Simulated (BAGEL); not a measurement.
# InPH4O (SMILES O[PH][InH2]): a chain of runs

Wanted: a single-point energy (HF/ANO-RCC-VDZP), then the energy (NEVPT2(2,2)/ANO-RCC-VDZP) of InPH4O. 

Program for the calculation: BAGEL 1.2.2.

1 further run of the same task is left out (set aside as unsound or not needed).

## Step 1: Starting point

InPH4O: 7 atoms, total charge 0, spin state singlet. SMILES: `O[PH][InH2]`. The O1–H4 distance was set to 2.209 Å, away from the relaxed value. At this shape a bond of the SMILES string is far longer than usual.

Bond lengths: O1–P2 1.670 Å, P2–In3 2.503 Å, P2–H5 1.430 Å, In3–H6 1.723 Å, In3–H7 1.728 Å. Angles: O1–P2–In3 100.9°, O1–P2–H5 100.1°, In3–P2–H5 92.3°, P2–In3–H6 120.5°, P2–In3–H7 117.4°, H6–In3–H7 122.0°.

## Step 2: The energy at HF/ANO-RCC-VDZP (DKH2, density fitting with AutoAux) (run 1)

The input, hf.json:

```json
{ "bagel": [

{
  "title": "molecule",
  "basis": "ano-rcc-vdzp.json",
  "df_basis": "ano-rcc-vdzp-autoaux.json",
  "angstrom": true,
  "dkh": true,
  "geometry": [
    { "atom": "O", "xyz": [   -0.817763,   -0.067469,    0.756628 ] },
    { "atom": "P", "xyz": [    0.403937,   -0.584369,   -0.258072 ] },
    { "atom": "In", "xyz": [    2.423637,    0.151531,    1.023328 ] },
    { "atom": "H", "xyz": [   -2.634300,    0.311800,   -0.441900 ] },
    { "atom": "H", "xyz": [    0.543037,   -1.936469,    0.185228 ] },
    { "atom": "H", "xyz": [    2.304937,    1.408831,    2.195428 ] },
    { "atom": "H", "xyz": [    3.936837,   -0.570069,    0.603928 ] }
  ]
},
{
  "title": "hf"
},
{
  "title": "print",
  "file": "orbitals.molden",
  "orbitals": true
}

]}
```

The basis set ANO-RCC-VDZP is read from a file made from the Basis Set Exchange's data (not shown).

On the command line:

```
BAGEL_NUM_THREADS=1 BAGEL hf.json > hf.out
```

Output:

```text
* using 1 threads per process

  ===============================================================
  ===============================================================

  *** Geometry ***

  { "atom" : "O", "xyz" : [     -1.545348,     -0.127498,      1.429820 ] },
  { "atom" : "P", "xyz" : [      0.763330,     -1.104297,     -0.487685 ] },
  { "atom" : "In", "xyz" : [      4.580010,      0.286352,      1.933810 ] },
  { "atom" : "H", "xyz" : [     -4.978106,      0.589217,     -0.835070 ] },
  { "atom" : "H", "xyz" : [      1.026191,     -3.659396,      0.350030 ] },
  { "atom" : "H", "xyz" : [      4.355700,      2.662305,      4.148758 ] },
  { "atom" : "H", "xyz" : [      7.439544,     -1.077274,      1.141259 ] },

  Number of auxiliary basis functions:     1071

  Since a DF basis is specified, we compute 2- and 3-index integrals:
    o Being stored without compression. Storage requirement is 0.077 GB

  Number of basis functions:       95
  Number of electrons      :       76

    * METHOD: MOLECULE                             2.68

  *** RHF ***

  === Nuclear Repulsion ===
   319.7434504619

      * DIIS with orbital gradients will be used.

  === RHF iteration (ano-rcc-vdzp.json) ===
      0      -6295.19381433          0.02172059           0.48
      1      -6294.60488251          0.03572303           0.47
      2      -6295.63273004          0.00262183           0.47
      3      -6295.64657187          0.00206914           0.46
      4      -6295.65034601          0.00088967           0.46
      5      -6295.65145442          0.00034329           0.46
      6      -6295.65163488          0.00010680           0.45
      7      -6295.65165646          0.00004716           0.45
      8      -6295.65166231          0.00001821           0.46
      9      -6295.65166357          0.00001044           0.46
     10      -6295.65166425          0.00000574           0.46
     11      -6295.65166444          0.00000350           0.46
     12      -6295.65166452          0.00000184           0.46
     13      -6295.65166454          0.00000116           0.46
     14      -6295.65166455          0.00000082           0.46
     15      -6295.65166456          0.00000055           0.46
     16      -6295.65166456          0.00000029           0.46
     17      -6295.65166456          0.00000011           0.46
     18      -6295.65166456          0.00000006           0.47
     19      -6295.65166456          0.00000003           0.49
     20      -6295.65166456          0.00000002           0.49
     21      -6295.65166456          0.00000001           0.48
     22      -6295.65166456          0.00000001           0.48
    * SCF iteration converged.

    * Permanent dipole moment:
           (   -0.761831,     0.198383,     0.325180) a.u.

    * METHOD: HF                                  12.69

    * METHOD: PRINT                                0.02

  ===============================================================
```

It took 16 s on 1 thread of Arm Neoverse V1, shared host; peak memory 0.31 GiB.

## Step 3: A single-point energy at NEVPT2(2,2)/ANO-RCC-VDZP (DKH2, density fitting with AutoAux) (run 2)

The input, job.json:

```json
{ "bagel" : [

{
  "title" : "molecule",
  "basis" : "ano-rcc-vdzp.json",
  "df_basis" : "ano-rcc-vdzp-autoaux.json",
  "angstrom" : "true",
  "dkh" : "true",
  "geometry" : [
    { "atom" : "O", "xyz" : [      -0.817763,      -0.067469,       0.756628 ] },
    { "atom" : "P", "xyz" : [       0.403937,      -0.584369,      -0.258072 ] },
    { "atom" : "In", "xyz" : [       2.423637,       0.151531,       1.023328 ] },
    { "atom" : "H", "xyz" : [      -2.634300,       0.311800,      -0.441900 ] },
    { "atom" : "H", "xyz" : [       0.543037,      -1.936469,       0.185228 ] },
    { "atom" : "H", "xyz" : [       2.304937,       1.408831,       2.195428 ] },
    { "atom" : "H", "xyz" : [       3.936837,      -0.570069,       0.603928 ] }
  ]
},

{
  "title" : "hf"
},

{
  "title" : "casscf",
  "nstate" : 1,
  "nact" : 2,
  "nclosed" : 37,
  "active" : [35, 39],
  "maxiter" : 200,
  "natocc" : "true"
},

{
  "title" : "nevpt2",
  "nstate" : 1,
  "nact" : 2,
  "nclosed" : 37,
  "active" : [35, 39],
  "maxiter" : 200,
  "natocc" : "true",
  "ncore" : 24
},

{
  "title" : "print",
  "file" : "orbitals.molden",
  "orbitals" : "true"
}

]}
```

The basis set ANO-RCC-VDZP is read from a file made from the Basis Set Exchange's data (not shown).

On the command line:

```
BAGEL_NUM_THREADS=1 BAGEL job.json > job.out
```

Output:

```text
* using 1 threads per process

  ===============================================================
  ===============================================================

  *** Geometry ***

  { "atom" : "O", "xyz" : [     -1.545348,     -0.127498,      1.429820 ] },
  { "atom" : "P", "xyz" : [      0.763330,     -1.104297,     -0.487685 ] },
  { "atom" : "In", "xyz" : [      4.580010,      0.286352,      1.933810 ] },
  { "atom" : "H", "xyz" : [     -4.978106,      0.589217,     -0.835070 ] },
  { "atom" : "H", "xyz" : [      1.026191,     -3.659396,      0.350030 ] },
  { "atom" : "H", "xyz" : [      4.355700,      2.662305,      4.148758 ] },
  { "atom" : "H", "xyz" : [      7.439544,     -1.077274,      1.141259 ] },

  Number of auxiliary basis functions:     1071

  Since a DF basis is specified, we compute 2- and 3-index integrals:
    o Being stored without compression. Storage requirement is 0.077 GB

  Number of basis functions:       95
  Number of electrons      :       76

    * METHOD: MOLECULE                             2.66

  *** RHF ***

  === Nuclear Repulsion ===
   319.7434504619

      * DIIS with orbital gradients will be used.

  === RHF iteration (ano-rcc-vdzp.json) ===
      0      -6295.19381433          0.02172059           0.46
      1      -6294.60488251          0.03572303           0.46
      2      -6295.63273004          0.00262183           0.49
      3      -6295.64657187          0.00206914           0.48
      4      -6295.65034601          0.00088967           0.49
      5      -6295.65145442          0.00034329           0.49
      6      -6295.65163488          0.00010680           0.46
      7      -6295.65165646          0.00004716           0.47
      8      -6295.65166231          0.00001821           0.47
      9      -6295.65166357          0.00001044           0.47
     10      -6295.65166425          0.00000574           0.47
     11      -6295.65166444          0.00000350           0.47
     12      -6295.65166452          0.00000184           0.47
     13      -6295.65166454          0.00000116           0.47
     14      -6295.65166455          0.00000082           0.48
     15      -6295.65166456          0.00000055           0.47
     16      -6295.65166456          0.00000029           0.48
     17      -6295.65166456          0.00000011           0.49
     18      -6295.65166456          0.00000006           0.49
     19      -6295.65166456          0.00000003           0.47
     20      -6295.65166456          0.00000002           0.48
     21      -6295.65166456          0.00000001           0.48
     22      -6295.65166456          0.00000001           0.50
    * SCF iteration converged.

    * Permanent dipole moment:
           (   -0.761831,     0.198383,     0.325180) a.u.

    * METHOD: HF                                  12.97

  ---------------------------
      CASSCF calculation
  ---------------------------

    ==== Active orbitals : =====
         Orbital 35
         Orbital 39
    ============================

    * nstate   :      1
    * nclosed  :     37
    * nact     :      2
    * nvirt    :     56
  === CASSCF iteration (ano-rcc-vdzp.json) ===

    * Using the second-order algorithm

      0  0     -6295.66949443     2.65e-03      0.15

      1  0     -6295.73840184     4.72e-03      2.34

      2  0     -6295.76947614     1.75e-03      2.51

      3  0     -6295.77186614     4.09e-04      2.51

      4  0     -6295.77199670     9.70e-05      2.48

      5  0     -6295.77200397     2.28e-05      2.58

      6  0     -6295.77200437     5.34e-06      2.51

      7  0     -6295.77200440     1.25e-06      2.51

      8  0     -6295.77200440     2.93e-07      2.43

      9  0     -6295.77200440     6.87e-08      2.42

     10  0     -6295.77200440     1.61e-08      2.26

     11  0     -6295.77200440     3.76e-09      1.90

    * Second-order optimization converged. *

     guess   0:   closed 1.                   open ..

  === FCI iteration ===

      0  0     -6295.62668384     1.11e-01      0.00
      1  0     -6295.76415232     2.88e-02      0.00
      2  0 *   -6295.77200440     5.24e-16      0.00

     * ci vector, state   0, <S^2> = 0.0000
       2.     0.8340821451
       .2    -0.5516402589

    * METHOD: CASSCF                              28.71

    * freezing 24 orbitals

  === DF-NEVPT2 calculation ===

    * 3-index integral transformation done
    * assembly done

      NEVPT2 correlation energy:   -0.7558060919      0.24

          (+0)     -0.6119462689
          (+0)'    -0.0796106304
          (+1)     -0.0205368074
          (+1)'    -0.0001804756
          (+2)     -0.0001789304
          (-1)     -0.0426077628
          (-1)'    -0.0001757344
          (-2)     -0.0005694820

      NEVPT2 total energy:       -6296.5278104880

    * METHOD: NEVPT2                               0.90

    * METHOD: PRINT                                0.02

  ===============================================================
```

Run time: 46 s. Hardware: 1 thread of Arm Neoverse V1, shared host; peak memory 0.33 GiB.

## Step 4: Results

| quantity | value |
| --- | --- |
| run 1, HF/ANO-RCC-VDZP: total energy | -6295.65166 Eh |
| run 1, HF/ANO-RCC-VDZP: dipole moment | 2.16 D |
| run 1, HF/ANO-RCC-VDZP: HOMO energy | -8.08 eV |
| run 1, HF/ANO-RCC-VDZP: LUMO energy | -1.81 eV |
| run 1, HF/ANO-RCC-VDZP: HOMO–LUMO gap | 6.27 eV |
| run 2, NEVPT2(2,2)/ANO-RCC-VDZP: total energy | -6296.52781 Eh |
